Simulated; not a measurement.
**MoPd: which structure is lowest**

Which of 2 starting structures gives the lowest energy for MoPd? Each is relaxed alike.

Program: an electronic-structure code. Level of theory: DFT r2SCAN, scalar-relativistic, plane waves, PAW. These are calculated values, not measurements.

1 further run of the same task is left out (it didn't finish).

### 1 The system as given

Symmetry: P4/mmm, No. 123, tetragonal system. Conventional cell: a = 2.889 Å, b = 2.889 Å, c = 3.787 Å, α = 90.00°, β = 90.00°, γ = 90.00°. Mo (site symmetry 4/mmm) has 8 Pd at 2.79 Å and 4 Mo at 2.89 Å as nearest neighbours. Pd (site symmetry 4/mmm) is surrounded by 8 Mo at 2.79 Å and 4 Pd at 2.89 Å.

Coordinates:

```
Mo Pd
1.0
     2.88923    0.00000    0.00000
     0.00000    2.88923    0.00000
     0.00000    0.00000    3.78696
Mo Pd
1 1
Cartesian
  1.4446 1.4446 1.8935
  0.0000 0.0000 0.0000
```

This is candidate A: CuAu (L1_0) type (P4/mmm, No. 123).

### 2 A first look at the start (candidate A)

Contents of input.yaml:

```yaml
crystal:
  lattice:
    - [2.889234733, 0.0, 0.0]
    - [0.0, 2.889234733, 0.0]
    - [0.0, 0.0, 3.7869612394]
  atoms:
    - { symbol: Mo, position: [0.5, 0.5, 0.5] }
    - { symbol: Pd, position: [0.0, 0.0, 0.0] }
basis:
  ecutwfc: 500
kpoints:
  mp_grid: { grid: [6, 6, 6] }
hamiltonian:
  xc: r2scan
scf:
  occupations: { method: gaussian, width: 0.1 }
  lower_state_search: "off"
output:
  forces: true
  stress: true
  eigenvalues: true
```

Command:

```sh
dft run input.yaml --threads 1 --pin off --max-ram 2560MiB --backend cpu --events-out ev --progress --plain --runs-dir out
```

Output, cut to the lines that bear on the results:

```text
Warning: RAYON_NUM_THREADS=1 ignored (pool sized by the plan → 1); use --threads N
[...]
Pseudopotentials: kind: paw
Pseudopotential: Mo, paw, valence charge 14, recommended cutoff 500 eV (meta_gga), Mo.paw
Pseudopotential: Pd, paw, valence charge 18, recommended cutoff 500 eV (meta_gga), Pd.paw
Functional definition: r2SCAN
[...]
Crystal: 2 atoms, lattice volume = 31.612 Å³
Basis set: ecut = 500 eV, 821 PW (Γ), exchange–correlation on 96×96×120 points (64 copies of the dense FFT grid, shifted against one another)
Bands: 20, of which v1, the nominal top of the filled ones, is band 16 counted from 1 (15 counted from 0)
Symmetry: 16 space group operations
[...]
SCF converged after 8 iterations
Free energy (F): -11952.994884 eV
[...]
E sigma→0 (E₀):  -11952.989900 eV
Entropy (-TS):   -0.009969 eV (-4.984 meV/atom)
Fermi energy:    19.887661 eV
[...]
--- Forces (eV/Å), atoms counted from 1 ---
  atom   1  Mo     0.00000000    -0.00000000    -0.00000000
  atom   2  Pd    -0.00000000     0.00000000     0.00000000
[...]
--- Stress (GPa, compression-positive) ---
      -17.137152      -0.000000       0.000000
       -0.000000     -17.137152      -0.000000
        0.000000      -0.000000       3.002040
  P = ⅓ Tr σ = -10.4241 GPa (-104.241 kbar)
--- Band table (eV; the first three rows and the last of 40) ---
  k-point 0: bands = ["-67.5990", "-43.4221", "-32.5122", "-32.3877", "-32.3877", "-16.7914", "-16.3675", "-16.3675", "12.0439", "13.7856", "14.1406", "16.4324", "16.4324", "17.6320", "17.9456", "19.6999", "22.1170", "22.1170", "22.4603", "23.9084"]
[...]
```

Run time: 3.7 s. Hardware: 1 thread of Arm Neoverse V2, shared host; peak memory 0.38 GiB.

From the probe: pressure -10.4 GPa, largest force 0.00 eV/Å, gap on this mesh none (metal). Stress or forces are large, so a loose relaxation on a coarse mesh comes first.

(Continued in part 2 of 4.)
